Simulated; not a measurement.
A first try at energies of removing a hydrogen of AlBrGeH4Si, SMILES Br[SiH]1[AlH][GeH2]1, using the DFT code, driven from Python.

The cells in order, each with its output:

**Cell 1**
```python
import dft

CUTOFF_EV = "6-31G*"
FUNCTIONAL = "B3LYP"


def energy(molecule, charge=0, unpaired=0):
    calc = molecule.calculation().basis(CUTOFF_EV).functional(FUNCTIONAL)
    if charge:
        calc = calc.charge(charge)
    if unpaired:
        calc = calc.spin("collinear", total=unpaired)
    return calc.run(threads=1).report["free_energy_ev"]
```

**Cell 2**
```python
def without(molecule, index):
    rest = dft.Crystal.molecule()
    for i, site in enumerate(molecule.cartesian_sites):
        if i != index:
            rest = rest.atom(site.symbol, site.position_ang)
    return rest

system = (
    dft.Crystal.molecule()
    .atom("Br", [-2.3583, 1.4595, -0.7833])
    .atom("Si", [-0.2599, 0.8255, -0.8553])
    .atom("Al", [0.6693, 0.6051, 1.2772])
    .atom("Ge", [0.0754, -1.3065, -0.128])
    .atom("H", [0.6072, 1.2429, -1.9868])
    .atom("H", [1.3222, 1.229, 2.6291])
    .atom("H", [1.2502, -2.1056, -0.6532])
    .atom("H", [-1.2139, -2.007, 0.4444])
)
```

**Cell 3**
```python
whole = energy(system, 0)
hydrogen = energy(dft.Crystal.molecule().atom("H", (0, 0, 0)), 0, 1)
print(f"E(molecule) = {whole:.5f} eV, E(H) = {hydrogen:.5f} eV")
for index in [4, 5, 7]:
    radical = energy(without(system, index), 0, 1)
    print(f"H{index}: homolysis {96.485332 * (radical + hydrogen - whole):.1f} kJ/mol")
    anion = energy(without(system, index), -1)
    print(f"H{index}: loss of a proton {96.485332 * (anion - whole):.1f} kJ/mol")
```
Output:
```text
Traceback (most recent call last):
  File "<cell 3>", line 1, in <module>
    whole = energy(system, 0)
  File "<cell 1>", line 8, in energy
    calc = molecule.calculation().basis(CUTOFF_EV).functional(FUNCTIONAL)
           ~~~~~~~~~~~~~~~~~~~~~~~~~~~~^^^^^^^^^^^
  ...
dft.errors.InputError: .basis: cutoff (an energy: a number in eV, or e.g. 30 * az.Ry) is a number, got '6-31G*'
```

What is wrong, and how is it mended?

The fault: the basis name must go under gaussian=. The change:

```diff
--- before
+++ after
@@
 
-CUTOFF_EV = "6-31G*"
+BASIS_SET = "6-31G*"
 FUNCTIONAL = "B3LYP"
@@
 def energy(molecule, charge=0, unpaired=0):
-    calc = molecule.calculation().basis(CUTOFF_EV).functional(FUNCTIONAL)
+    calc = molecule.calculation().basis(gaussian=BASIS_SET).functional(FUNCTIONAL)
     if charge:
```

Run as a notebook:

In [1]:
```python
import dft

BASIS_SET = "6-31G*"
FUNCTIONAL = "B3LYP"


def energy(molecule, charge=0, unpaired=0):
    calc = molecule.calculation().basis(gaussian=BASIS_SET).functional(FUNCTIONAL)
    if charge:
        calc = calc.charge(charge)
    if unpaired:
        calc = calc.spin("collinear", total=unpaired)
    return calc.run(threads=1).report["free_energy_ev"]
```

In [2]:
```python
def without(molecule, index):
    rest = dft.Crystal.molecule()
    for i, site in enumerate(molecule.cartesian_sites):
        if i != index:
            rest = rest.atom(site.symbol, site.position_ang)
    return rest

system = (
    dft.Crystal.molecule()
    .atom("Br", [-2.3583, 1.4595, -0.7833])
    .atom("Si", [-0.2599, 0.8255, -0.8553])
    .atom("Al", [0.6693, 0.6051, 1.2772])
    .atom("Ge", [0.0754, -1.3065, -0.128])
    .atom("H", [0.6072, 1.2429, -1.9868])
    .atom("H", [1.3222, 1.229, 2.6291])
    .atom("H", [1.2502, -2.1056, -0.6532])
    .atom("H", [-1.2139, -2.007, 0.4444])
)
```

In [3]:
```python
whole = energy(system, 0)
hydrogen = energy(dft.Crystal.molecule().atom("H", (0, 0, 0)), 0, 1)
print(f"E(molecule) = {whole:.5f} eV, E(H) = {hydrogen:.5f} eV")
for index in [4, 5, 7]:
    radical = energy(without(system, index), 0, 1)
    print(f"H{index}: homolysis {96.485332 * (radical + hydrogen - whole):.1f} kJ/mol")
    anion = energy(without(system, index), -1)
    print(f"H{index}: loss of a proton {96.485332 * (anion - whole):.1f} kJ/mol")
```
```text
E(molecule) = -141090.13368 eV, E(H) = -13.61312 eV
H4: homolysis 303.8 kJ/mol
H4: loss of a proton 1470.5 kJ/mol
H5: homolysis 314.1 kJ/mol
H5: loss of a proton 1476.3 kJ/mol
H7: homolysis 289.3 kJ/mol
H7: loss of a proton 1425.1 kJ/mol
```

What to keep in mind:
- Total energies depend on the basis set; only differences at equal settings carry meaning.
- The geometry is a force-field or estimated start, not a minimum of this method, and the basis set is short of its limit. All parts are taken at fixed geometry, without zero-point energy.
- b3lyp holds the VWN-RPA fit, as in Gaussian; the form of ORCA and Turbomole is b3lyp5.
- The spin-orbit lowering of heavy atoms is left out.
- Anions want diffuse functions, which this basis lacks.
- Finished in 88 s on 1 thread of Arm Neoverse V1, on a shared host, peak memory 0.49 GiB.
